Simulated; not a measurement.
# Cr2B3: one candidate structure, part 2 of 2

Where does Cr2B3 go from the start given, Mg3P2 type (Pn-3m, No. 224)?

DFT PBE, scalar-relativistic, plane waves, PAW. The steps go on from the part before.

**4. Relaxing cell and atoms**

Input file input.yaml:

```yaml
crystal:
  lattice:
    - [4.7165812475, 0.0, 0.0]
    - [0.0, 4.7165812475, 0.0]
    - [0.0, 0.0, 4.7165812475]
  atoms:
    - { symbol: Cr, position: [0.25, 0.25, 0.25], spin: 0.99 }
    - { symbol: Cr, position: [0.25, 0.75, 0.75], spin: 0.99 }
    - { symbol: Cr, position: [0.75, 0.75, 0.25], spin: 0.99 }
    - { symbol: Cr, position: [0.75, 0.25, 0.75], spin: 0.99 }
    - { symbol: B, position: [0.0, 0.5, 0.5] }
    - { symbol: B, position: [0.0, 0.5, 0.0] }
    - { symbol: B, position: [0.5, 0.0, 0.5] }
    - { symbol: B, position: [0.0, 0.0, 0.5] }
    - { symbol: B, position: [0.5, 0.0, 0.0] }
    - { symbol: B, position: [0.5, 0.5, 0.0] }
basis:
  ecutwfc: 420
kpoints:
  mp_grid: { grid: [8, 8, 8] }
hamiltonian:
  xc: pbe
scf:
  occupations: { method: gaussian, width: 0.1 }
output:
  forces: true
  stress: true
  eigenvalues: true
  populations: true
magnetization:
  spin_polarized: true
relax:
  adjacent_minimum: "off"
  f_tol: 0.01
  max_steps: 80
  cell: { stress_tol: 0.05 }
```

The run is started by

```
$ dft run input.yaml --threads 1 --pin off --max-ram 2560MiB --backend cpu --events-out ev --progress --plain --runs-dir out
```

What it wrote:

```text
Warning: RAYON_NUM_THREADS=1 ignored (pool sized by the plan → 1); use --threads N
Engine: dft, aarch64-unknown-linux-gnu
Pseudopotentials: kind: paw
Pseudopotential: Cr, paw, valence charge 14, recommended cutoff 420 eV (normal), Cr.paw
Pseudopotential: B, paw, valence charge 3, recommended cutoff 420 eV (normal), B.paw
Functional definition: PBE
  parameter kappa = 0.804
  parameter beta = 0.06672455060314922
  exchange = pbe_x(kappa = kappa, mu = beta*pi^2/3)
  correlation = pbe_c(beta = beta)
Crystal: 10 atoms, lattice volume = 104.926 Å³
Basis set: ecut = 420 eV, 2103 PW (Γ), exchange–correlation on 64×64×64 points (8 copies of the dense FFT grid, shifted against one another)
Bands: 49, of which v1, the nominal top of the filled ones, is band 37 counted from 1 (36 counted from 0)
Symmetry: 48 space group operations
Space group: Pn-3m (ITA 224), of the structure as read, at distance tolerance 4.7e-5 Å
Magnetic group: BNS 224.110 (UNI 1612), of the structure as read, at distance tolerance 4.7e-5 Å
k-points: 35 of 512
Non-local potential: Cr, projectors of the file, l = 0: 3, l = 1: 2, l = 2: 3, l = 3: 1
Non-local potential: B, projectors of the file, l = 0: 2, l = 1: 2, l = 2: 1
PAW form: soft (Blöchl's): semilocal exchange-correlation on the pseudo side does not see the compensation charge
PAW one-centre angular grid: Cr, 590 points (default); XC on 64 Gauss nodes
PAW one-centre angular grid: B, 110 points (default); XC on 64 Gauss nodes
Initial density: superposition of atomic densities (chi_scale 0.1, normalization cell)
Starting moments: Σ|m| = 3.96 μB on 4 of 10 sites
Initial wavefunctions: pseudopotential atomic-orbital guess
Functional: x = pbe(κ = 0.804, μ = 0.2195149727645171), c = pbe(β = 0.06672455060314922)
SCF iter   1: F=—  HF=-14451.255611 eV  |F-HF|=—  |Δ(HF+E_count)|=         —  Δρ=1.46e-1 (↑1.46e-1 ↓1.19e-1)  dr2=8.31e1  dr2_m=2.73e-1  M=2.562 μB ∫|m|=2.746 μB  β_m=0.30  ethr=3.10e-3  ⟨swp⟩=5.4  Hψ=11886  notcnv=0
Mixer restart at iter 1: flushing history
preconditioner: auto → Kerker (q_TF=auto, 2.574 Å⁻¹)  [metal: Δε(μ)=0.003 eV  Ē_g=6.146 eV  σ=0.100 eV  W_gap=0.02  n_scr=26 (ndim 8)  ℏωp=23.5 eV  f_vac=0.000  D(μ)=8.42/eV (n_scr^D=92)]
spin=Collinear: Kerker preconditioning applied to the charge; magnetization (m = ρ↑ − ρ↓) channel mixes plain (no charge-response kernel on spin).
SCF iter   2: F=—  HF=-14439.256171 eV  |F-HF|=—  |Δ(HF+E_count)|=    1.20e1  Δρ=4.43e-2 (↑4.43e-2 ↓4.35e-2)  dr2=1.03e1  dr2_m=3.60e-2  M=2.690 μB ∫|m|=3.046 μB  β_m=0.36  ethr=3.10e-3  ⟨swp⟩=3.8  Hψ=8667  notcnv=0  defer=280
SCF iter   3: F=—  HF=-14435.958632 eV  |F-HF|=—  |Δ(HF+E_count)|=    3.30e0  Δρ=1.96e-2 (↑1.89e-2 ↓1.96e-2)  dr2=8.48e-1  dr2_m=1.79e-2  M=2.761 μB ∫|m|=3.203 μB  β_m=0.68  ethr=3.10e-3  ⟨swp⟩=2.8  Hψ=6100  notcnv=0  defer=269
SCF iter   4: F=—  HF=-14437.127398 eV  |F-HF|=—  |Δ(HF+E_count)|=    1.17e0  Δρ=4.74e-3 (↑4.74e-3 ↓3.42e-3)  dr2=4.60e-2  dr2_m=5.85e-3  M=2.756 μB ∫|m|=3.349 μB  β_m=0.84  ethr=1.15e-3  ⟨swp⟩=2.4  Hψ=6673  notcnv=0  defer=273
SCF iter   5: F=—  HF=-14437.292600 eV  |F-HF|=—  |Δ(HF+E_count)|=         —  Δρ=1.83e-2 (↑1.83e-2 ↓2.95e-3)  dr2=3.77e-1  dr2_m=7.43e-2  M=3.180 μB ∫|m|=3.958 μB  β_m=0.84  ethr=6.22e-5  ⟨swp⟩=2.1  Hψ=6806  notcnv=0  defer=268
Mixer restart at iter 5: flushing history
SCF iter   6: F=—  HF=-14437.308004 eV  |F-HF|=—  |Δ(HF+E_count)|=   1.54e-2  Δρ=1.28e-2 (↑1.28e-2 ↓1.17e-2)  dr2=5.09e-1  dr2_m=1.03e-3  M=3.035 μB ∫|m|=3.910 μB  β_m=0.64  ethr=6.22e-5  ⟨swp⟩=3.1  Hψ=8093  notcnv=0  defer=268
SCF iter   7: F=—  HF=-14437.266053 eV  |F-HF|=—  |Δ(HF+E_count)|=   4.20e-2  Δρ=3.47e-3 (↑3.47e-3 ↓2.68e-3)  dr2=2.81e-3  dr2_m=8.75e-3  M=3.173 μB ∫|m|=4.059 μB  β_m=0.82  ethr=6.22e-5  ⟨swp⟩=2.8  Hψ=7464  notcnv=0  defer=276
SCF iter   8: F=—  HF=-14437.266419 eV  |F-HF|=—  |Δ(HF+E_count)|=   3.66e-4  Δρ=7.30e-4 (↑6.13e-4 ↓7.30e-4)  dr2=1.02e-4  dr2_m=4.21e-4  M=3.253 μB ∫|m|=4.241 μB  β_m=0.91  ethr=3.80e-6  ⟨swp⟩=2.8  Hψ=6634  notcnv=0  defer=276
SCF iter   9: F=—  HF=-14437.266485 eV  |F-HF|=—  |Δ(HF+E_count)|=   6.63e-5  Δρ=3.14e-4 (↑3.14e-4 ↓9.37e-5)  dr2=1.35e-4  dr2_m=1.48e-5  M=3.282 μB ∫|m|=4.298 μB  β_m=0.96  ethr=1.37e-7  ⟨swp⟩=2.5  Hψ=6292  notcnv=0  defer=276
SCF iter  10: F=—  HF=-14437.266491 eV  |F-HF|=—  |Δ(HF+E_count)|=   6.33e-6  Δρ=3.34e-5 (↑3.34e-5 ↓2.44e-5)  dr2=2.80e-7  dr2_m=7.29e-7  M=3.282 μB ∫|m|=4.301 μB  β_m=0.98  ethr=1.37e-7  ⟨swp⟩=2.0  Hψ=4668  notcnv=0  defer=276
SCF iter  11: F=—  HF=-14437.266504 eV  |F-HF|=—  |Δ(HF+E_count)|=   1.23e-5  Δρ=2.71e-5 (↑2.71e-5 ↓7.79e-6)  dr2=1.13e-6  dr2_m=1.24e-7  M=3.282 μB ∫|m|=4.303 μB  β_m=0.99  ethr=3.78e-10  ⟨swp⟩=2.5  Hψ=6389  notcnv=0  defer=276
SCF iter  12: F=—  HF=-14437.266504 eV  |F-HF|=—  |Δ(HF+E_count)|=   1.97e-8  Δρ=5.81e-6 (↑5.81e-6 ↓3.09e-6)  dr2=8.19e-8  dr2_m=2.95e-9  M=3.282 μB ∫|m|=4.302 μB  β_m=0.99  ethr=3.78e-10  ⟨swp⟩=2.5  Hψ=5983  notcnv=0  defer=276
SCF iter  13: F=-14437.266504 eV  HF=-14437.266504 eV  |F-HF|=1.19e-9  |Δ(HF+E_count)|=   3.17e-9  Δρ=8.79e-7 (↑8.79e-7 ↓5.22e-7)  dr2=2.32e-9  dr2_m=6.22e-11  M=3.282 μB ∫|m|=4.302 μB  ethr=1.11e-10  ⟨swp⟩=8.7  Hψ=13034  notcnv=0
SCF 1 converged in 13 iterations: F = -14437.266504 eV  dr2 = 2.32e-9
relax step   1: F+E_penalty+E_count = -14437.26650366 eV  Δ(F+E_penalty+E_count) = +0.000e0 eV  max|allowed force component| = 2.353e-17 eV/Å  Δτ_max = 0.0000 Å  P = -0.337 GPa  Ω = 104.926 Å³  (13 SCF iters, dr2 threshold 1.00e-7 eV, accepted)
[... 16 lines left out ...]
relax step   2: F+E_penalty+E_count = -14437.26680027 eV  Δ(F+E_penalty+E_count) = -2.966e-4 eV  max|allowed force component| = 3.348e-17 eV/Å  Δτ_max = 0.0000 Å  P = -0.173 GPa  Ω = 104.816 Å³  energy of the carried Pulay correction = +1.225e-4 eV  (8 SCF iters, dr2 threshold 2.84e-7 eV, accepted)
[... 13 lines left out ...]
relax step   3: F+E_penalty+E_count = -14437.26699071 eV  Δ(F+E_penalty+E_count) = -1.904e-4 eV  max|allowed force component| = 2.819e-17 eV/Å  Δτ_max = 0.0000 Å  P = +0.001 GPa  Ω = 104.701 Å³  energy of the carried Pulay correction = +2.514e-4 eV  (8 SCF iters, dr2 threshold 7.47e-8 eV, accepted)
[... 12 lines left out ...]
relax step   4: F+E_penalty+E_count = -14437.26672088 eV  Δ(F+E_penalty+E_count) = +2.698e-4 eV  max|allowed force component| = 3.672e-17 eV/Å  Δτ_max = 0.0000 Å  P = -0.001 GPa  Ω = 104.701 Å³  stress off target by 1.04e-3 GPa  SCF on the basis re-selected at this cell (its energy is not comparable with the rows above)  (7 SCF iters)
basis re-selected at this cell: Δ(F+E_penalty+E_count) = +2.698e-4 eV, ΔP = -0.002 GPa vs the last step (what re-selecting the basis moved, of the pressure what is left beyond the Pulay correction that the steps carried, after the strain that the cell walked since its last selection, with what the two solves' SCF thresholds leave and, on support functions, any second-order correction that the steps lacked; it is no measure of the basis error at this ecutwfc). This SCF's stress stands 1.04e-3 GPa from its target on what of the cell is left free (relax.cell.stress_tol is 5.00e-2 GPa) and its largest allowed force component is 3.67e-17 eV/Å (relax.f_tol is 1.00e-2 eV/Å): within both
an SCF from ferrimagnetic starting moments (-2.00, 2.00, 2.00, 2.00, 0.00, 0.00, 0.00, 0.00, 0.00, 0.00 Bohr magnetons, atom by atom) was not made, so that it is not known whether that order lies lower: the deck asks for what bars it, or types moments that do (magnetization.spin_polarized, in the input reference, names some of the keys), or the run goes by scf.lower_state_search: light, the default, which as a rule tries one only behind a close that has lost an order of both signs, or on which an open d or half-filled 4f shell of a PAW file has lost a moment that was set nearer to Hund's than to what is left; or, under a Hubbard U, one that names an f shell that the input leaves bare beside given moments, or a larger moment for a shell of low spin that is given one. standard, with a start from the atoms, tries one behind each close (in a relaxation, ahead of its steps or at their end). To set out from that order, type those moments (crystal.atoms[].spin; where shells were raised to Hund's moment, beside crystal.symmetry.detect: false) under scf.lower_state_search: light. The bands of the close that named these starting moments, or of the one ahead of a search that led to it (under cold or Methfessel-Paxton smearing those of the Gaussian ahead of it) read a cost of +97.66 meV for the turn to them, carried on from a small turn (+97.66 by the pairs of d shells alone)
SCF converged after 7 iterations
Magnetization: 3.2556 μB (38.6278 up, 35.3722 down)
Absolute magnetization: 4.2678 μB (∫|ρ↑−ρ↓|, with the PAW one-centre terms)
Spin contamination: 0.1293 ħ² per cell (⟨S²⟩ above its minimum at these occupations)
Per-site moments (μB) at R_I (Å): [(0.8029936597472015, 0.8418643602890391), (0.8029936597472012, 0.8418643602890391), (0.802993659747201, 0.8418643602890391), (0.802993659747201, 0.8418643602890391), (-0.0615791602759125, 0.8418643602890391), (-0.061579160275912384, 0.8418643602890391), (-0.06157916027591245, 0.8418643602890391), (-0.06157916027591238, 0.8418643602890391), (-0.06157916027591242, 0.8418643602890391), (-0.06157916027591244, 0.8418643602890391)]
Free energy (F): -14437.266721 eV
Harris-Foulkes:  -14437.266721 eV  (|F-HF|=1.82e-12)
Internal energy: -14437.223342 eV  (E = F + TS)
E sigma→0 (E₀):  -14437.245032 eV
Entropy (-TS):   -0.043379 eV (-4.338 meV/atom)
Fermi energy:    11.688428 eV
--- Per-component energies (eV) ---
  E_band       = -884.474405
  E_kinetic    = 1650.423384
  E_local      = -6910.321045  (includes V_loc(G=0)·N_el)
  E_nonlocal   = 399.148875
  E_hartree    = 2947.034782
  E_xc         = -745.080655
  E_vxc        = -933.126054  (∫ρ·V_xc dr)
  E_paw        = -5257.951608  (= ΣΔE_a)
  E_vpaw       = -984.670614  (= ΣTr[D̂ρ^β])
  E_aug_tail   = 0.001536  (compensation charges beyond the density's cutoff)
  E_ewald      = -6520.478611
  E_smearing   = -0.043379  (= −TS)
  E_closure    = -0.000000  (closes the sum)
  Σ components = -14437.266721   (vs F -14437.266721, Δ=0.00e0)
--- Forces (eV/Å), atoms counted from 1 ---
  atom   1  Cr     0.00000000    -0.00000000     0.00000000
  atom   2  Cr     0.00000000    -0.00000000    -0.00000000
  atom   3  Cr    -0.00000000    -0.00000000     0.00000000
  atom   4  Cr     0.00000000    -0.00000000     0.00000000
  atom   5  B      0.00000000     0.00000000     0.00000000
  atom   6  B     -0.00000000     0.00000000    -0.00000000
  atom   7  B      0.00000000    -0.00000000     0.00000000
  atom   8  B      0.00000000     0.00000000     0.00000000
  atom   9  B     -0.00000000     0.00000000    -0.00000000
  atom  10  B     -0.00000000    -0.00000000    -0.00000000
  max |Σ_I F_I| component: 7.52e-18 eV/Å
--- Stress (GPa, compression-positive) ---
       -0.001040      -0.000000      -0.000000
       -0.000000      -0.001040      -0.000000
       -0.000000      -0.000000      -0.001040
  P = ⅓ Tr σ = -0.0010 GPa (-0.010 kbar)
--- Band table (eV; the first three rows and the last of 70) ---
  k-point 0 ↑: bands = ["-60.1322", "-60.1238", "-60.1238", "-60.1238", "-31.5907", "-31.5907", "-31.5503", "-31.5503", "-31.5503", "-31.5293", "-31.5293", "-31.5293", "-31.5172", "-31.4750", "-31.4750", "-31.4750", "0.5807", "5.1225", "5.1225", "5.7125", "5.7125", "5.7125", "6.0689", "6.0689", "8.5135", "8.5135", "8.5135", "9.2892", "9.6333", "9.6333", "9.6333", "9.7513", "10.9737", "10.9737", "10.9737", "11.2038", "11.2038", "11.6282", "11.6282", "11.6282", "11.8188", "11.8188", "11.8188", "12.5873", "12.5873", "12.5873", "13.3887", "13.3887", "13.3887"]
[... 3 lines left out ...]
--- Relaxed structure (3 steps of the walk, 3 accepted, 1 SCFs on fresh bases) ---
  F+E_penalty+E_count = -14437.26672088 eV   max|allowed force component| = 3.672e-17 eV/Å   (the final SCF, on the basis selected at the relaxed cell)
  cell:  # Å, volume = 104.7014 Å³
    - [4.713218085178461, -6.429797366417804e-34, 2.0061770254033702e-35]
    - [-6.550167987942005e-34, 4.713218085178461, 0.0]
    - [2.0061770254033702e-35, 0.0, 4.713218085178461]
  atoms:
    - { symbol: Cr, position: [0.25, 0.25, 0.25] }
    - { symbol: Cr, position: [0.25, 0.75, 0.75] }
    - { symbol: Cr, position: [0.75, 0.75, 0.25] }
    - { symbol: Cr, position: [0.75, 0.25, 0.75] }
    - { symbol: B, position: [3.3549133275836935e-36, 0.5, 0.5] }
    - { symbol: B, position: [-6.428035202929784e-36, 0.5, -3.3331143661841825e-35] }
    - { symbol: B, position: [0.5, -6.018640074207206e-36, 0.5] }
    - { symbol: B, position: [-4.7266528497969986e-36, -7.082004044915188e-36, 0.5] }
    - { symbol: B, position: [0.5, 1.5673984928235714e-35, 2.451585634467262e-35] }
    - { symbol: B, position: [0.5, 0.5, 1.5471945773801202e-36] }
--- Löwdin populations: 10 sites ---
  site symbol       q [e]    m [muB]
     0     Cr     13.4728     1.0067
     1     Cr     13.4728     1.0067
     2     Cr     13.4728     1.0067
     3     Cr     13.4728     1.0067
     4      B      3.3200    -0.1290
     5      B      3.3200    -0.1290
     6      B      3.3200    -0.1290
     7      B      3.3200    -0.1290
     8      B      3.3200    -0.1290
     9      B      3.3200    -0.1290
  spilling = 0.002554 (of n_electrons = 74.000000)
```

Run time: 3.8 min. Hardware: 1 thread of Arm Neoverse N1, shared host; peak memory 0.55 GiB.

Relaxation path:

| step | E - E(step 1) (eV/cell) | largest force component (eV/Å) | pressure (GPa) | volume (Å³) |
| --- | --- | --- | --- | --- |
| 1 | 0.0000 | 0.0000 | -0.34 | 104.93 |
| 2 | -0.0003 | 0.0000 | -0.17 | 104.82 |
| 3 | -0.0005 | 0.0000 | 0.00 | 104.70 |
| 4 | -0.0002 | 0.0000 | 0.00 | 104.70 |

Step 1 is the start. Step 4 repeats the geometry before it on a plane-wave basis chosen anew for that cell, so its energy need not be comparable with the rows above.

|  | before | after | change |
| --- | --- | --- | --- |
| a (Å) | 4.717 | 4.713 | -0.1 % |
| b (Å) | 4.717 | 4.713 | -0.1 % |
| c (Å) | 4.717 | 4.713 | -0.1 % |
| volume (Å³/atom) | 10.49 | 10.47 | -0.2 % |
| shortest distance (Å) | 2.042 | 2.041 | -0.1 % |
| space group (0.01 Å) | Pn-3m | Pn-3m | same |

Forces and stress were held to the start's 48 operations: a distortion of lower symmetry was not tested.

Per atom:

```csv
atom,moment in the atom's sphere (μB),Löwdin electrons
Cr1,0.80,13.47
Cr2,0.80,13.47
Cr3,0.80,13.47
Cr4,0.80,13.47
B5,-0.06,3.32
B6,-0.06,3.32
B7,-0.06,3.32
B8,-0.06,3.32
B9,-0.06,3.32
B10,-0.06,3.32
```

The Löwdin counts miss 0.19 of the 74 electrons, which the atomic orbitals do not span, so they are no charges.

**5. Results**

This closing draws on all 2 parts. Changes of volume or cell count from the first structure of part 1.

Formation energies count from the elements, computed with the same settings in runs not shown here.

```
                          quantity                                                                      value
                              cell  a = 4.713 Å, b = 4.713 Å, c = 4.713 Å, α = 90.00°, β = 90.00°, γ = 90.00°
                       space group                                                            Pn-3m (No. 224)
                            volume                                                              10.47 Å³/atom
                   gap on the mesh                                                               none (metal)
formation energy from the elements                                                             +0.924 eV/atom
                    largest moment                                                                    0.80 μB
```

The space group stayed Pn-3m, and from the first guess the volume went from 8.28 to 10.47 Å³/atom. The formation energy of +0.92 eV/atom is positive, so the elements lie lower than this structure; another structure of the compound can lie lower.
